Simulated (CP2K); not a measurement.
**GFN1-xTB run of SiCNClF2 (SMILES N#C[Si](F)(F)Cl)**

What is the vertical ionisation energy of SiCNClF2 at GFN1-xTB? 

The results are computed with CP2K 2026.2.

3 further runs of the same task are left out: 3 that didn't finish.

**1. The structure to begin with**

SiCNClF2 has 6 atoms, charge 0, and is taken as a singlet. As SMILES, `N#C[Si](F)(F)Cl`. The shape is that of a PBE0-D4/def2-TZVP optimisation.

Bond lengths: N1–C2 1.150 Å, C2–Si3 1.826 Å, Si3–F4 1.567 Å, Si3–F5 1.567 Å, Si3–Cl6 1.998 Å. Angles: N1–C2–Si3 179.1°, C2–Si3–F4 108.2°, C2–Si3–F5 108.2°, C2–Si3–Cl6 110.3°, F4–Si3–F5 108.8°, F4–Si3–Cl6 110.6°, F5–Si3–Cl6 110.7°.

**2. A single-point energy at GFN1-xTB**

Contents of molecule.pdb:

```
HETATM    1 N    MOL A   1       1.925  -1.092   1.077  1.00  0.00           N
HETATM    2 C    MOL A   1       1.030  -0.609   0.540  1.00  0.00           C
HETATM    3 Si   MOL A   1      -0.394   0.177  -0.290  1.00  0.00          SI
HETATM    4 F    MOL A   1      -1.488  -0.920  -0.528  1.00  0.00           F
HETATM    5 F    MOL A   1       0.088   0.719  -1.679  1.00  0.00           F
HETATM    6 Cl   MOL A   1      -1.119   1.662   0.833  1.00  0.00          CL
END
```

Contents of job.inp:

```
&GLOBAL
   PROJECT job
   RUN_TYPE ENERGY
   PRINT_LEVEL MEDIUM
&END

&FORCE_EVAL
   METHOD QUICKSTEP
   &DFT
      CHARGE 0
      MULTIPLICITY 1
      &QS
         METHOD XTB
         EPS_DEFAULT 1.0E-10
         &XTB
            GFN_TYPE 1
            CHECK_ATOMIC_CHARGES F
         &END
      &END
      # no periodic images
      &POISSON
         PERIODIC NONE
         POISSON_SOLVER ANALYTIC
      &END
      # self-consistent field
      &SCF
         SCF_GUESS ATOMIC
         EPS_SCF 1.0E-07
         MAX_SCF 30
         &OT ON
            MINIMIZER DIIS
            PRECONDITIONER FULL_ALL
         &END
         &OUTER_SCF
            EPS_SCF 1.0E-07
            MAX_SCF 8
         &END
      &END
      # extra output
      &PRINT
         &MOMENTS
            PERIODIC F
            REFERENCE COM
            MAX_MOMENT 1
         &END
         &MO_CUBES
            NLUMO 5
            NHOMO -1
            WRITE_CUBE F
         &END
         &HIRSHFELD OFF
         &END
      &END
   &END
   # structure
   &SUBSYS
      &CELL
         ABC [angstrom] 19.4 18.8 18.8
         PERIODIC NONE
      &END
      &TOPOLOGY
         COORD_FILE_NAME molecule.pdb
         COORD_FILE_FORMAT PDB
         CONN_FILE_FORMAT OFF
         &CENTER_COORDINATES
         &END
      &END
   &END
&END
```

On the command line:

```
$ OMP_NUM_THREADS=1 cp2k.psmp -i job.inp > job.out 2>&1
```

Standard output:

```text
CP2K| version string:                                       CP2K version 2026.2
[...]
 GLOBAL| Method name                                                        CP2K
[...]
 GLOBAL| Run type                                                         ENERGY
[...]
                             - Atoms:                                          6
[...]
                             - Spherical basis functions:                     34
[...]
 Number of electrons:                                                         34
[...]
     1 OT DIIS     0.15E+00    0.0     0.15378123       -21.6558618097 -2.17E+01
[...]
     4 OT DIIS     0.15E+00    0.0     0.00000004       -21.8800531462 -6.82E-13
  *** SCF run converged in     4 steps ***
[...]
 TB_DIPOLE| Moment [Debye]         -0.92542893       1.24869581       0.50800087
 TB_DIPOLE| Derivative [a.u.]       0.00000000       0.00000000       0.00000000
[...]
 ENERGY| Total FORCE_EVAL ( QS ) energy [hartree]            -21.880053146200250
[...]
```

It took 0.91 s on 1 thread of Arm Neoverse V1, shared host; peak memory 0.15 GiB.

**3. The doublet cation, same level**

molecule.pdb is that of step 2.

Contents of job.inp:

```
&GLOBAL
  PROJECT job
  RUN_TYPE ENERGY
  PRINT_LEVEL MEDIUM
&END GLOBAL

&FORCE_EVAL
  METHOD Quickstep
  &DFT
    CHARGE 1
    MULTIPLICITY 2
    UKS T
    # Quickstep
    &QS
      METHOD XTB
      EPS_DEFAULT 1.0E-10
      &XTB
        GFN_TYPE 1
        CHECK_ATOMIC_CHARGES F
      &END XTB
    &END QS
    # isolated system
    &POISSON
      PERIODIC NONE
      POISSON_SOLVER ANALYTIC
    &END POISSON
    &SCF
      SCF_GUESS ATOMIC
      EPS_SCF 1.0E-07
      MAX_SCF 30
      &OT ON
        MINIMIZER DIIS
        PRECONDITIONER FULL_ALL
      &END OT
      &OUTER_SCF
        EPS_SCF 1.0E-07
        MAX_SCF 8
      &END OUTER_SCF
    &END SCF
    &PRINT
      &MOMENTS
        PERIODIC F
        REFERENCE COM
        MAX_MOMENT 1
      &END MOMENTS
      &MO_CUBES
        NLUMO 5
        NHOMO -1
        WRITE_CUBE F
      &END MO_CUBES
      &HIRSHFELD OFF
      &END HIRSHFELD
    &END PRINT
  &END DFT
  &SUBSYS
    &CELL
      ABC [angstrom] 19.4 18.8 18.8
      PERIODIC NONE
    &END CELL
    &TOPOLOGY
      COORD_FILE_NAME molecule.pdb
      COORD_FILE_FORMAT PDB
      CONN_FILE_FORMAT OFF
      &CENTER_COORDINATES
      &END CENTER_COORDINATES
    &END TOPOLOGY
  &END SUBSYS
&END FORCE_EVAL
```

On the command line:

```
$ OMP_NUM_THREADS=1 cp2k.psmp -i job.inp > job.out 2>&1
```

Standard output:

```text
CP2K| version string:                                       CP2K version 2026.2
[...]
 GLOBAL| Method name                                                        CP2K
[...]
 GLOBAL| Run type                                                         ENERGY
[...]
                             - Atoms:                                          6
[...]
                             - Spherical basis functions:                     34
[...]
 Number of electrons:                                                         17
[...]
     1 OT DIIS     0.15E+00    0.0     0.10511871       -20.9657694355 -2.10E+01
[...]
     7 OT DIIS     0.15E+00    0.0     0.00000008       -21.2898026771 -1.47E-11
  *** SCF run converged in     7 steps ***
[...]
 TB_DIPOLE| Moment [Debye]          0.54615303       1.42868772       2.77874968
 TB_DIPOLE| Derivative [a.u.]       0.00000000       0.00000000       0.00000000
[...]
 ENERGY| Total FORCE_EVAL ( QS ) energy [hartree]            -21.289802677103427
[...]
```

Wall time 0.97 s (1 thread of Arm Neoverse V1, shared host); peak memory 0.15 GiB.

**4. Outcome**

Level: GFN1-xTB.

| quantity | value |
| --- | --- |
| singlet SiCNClF2: total energy | -21.88005 Eh |
| singlet SiCNClF2: dipole moment (from atomic charges alone) | 1.64 D |
| singlet SiCNClF2: HOMO energy | -12.96 eV |
| singlet SiCNClF2: dispersion energy | -5.93 kJ/mol |
| doublet cation: total energy | -21.28980 Eh |
| doublet cation: HOMO energy (highest over α and β) | -19.14 eV |
| doublet cation: dispersion energy | -5.93 kJ/mol |
| vertical ionisation energy (to the doublet cation) | 16.062 eV |

What this shows: The vertical ionisation energy comes to 16.06 eV (1550 kJ/mol). No empirical shift is applied, and without it xTB methods put this difference several eV too high. The dipole (singlet SiCNClF2) comes from point charges on the atoms alone, without atomic dipoles, so it is partial.
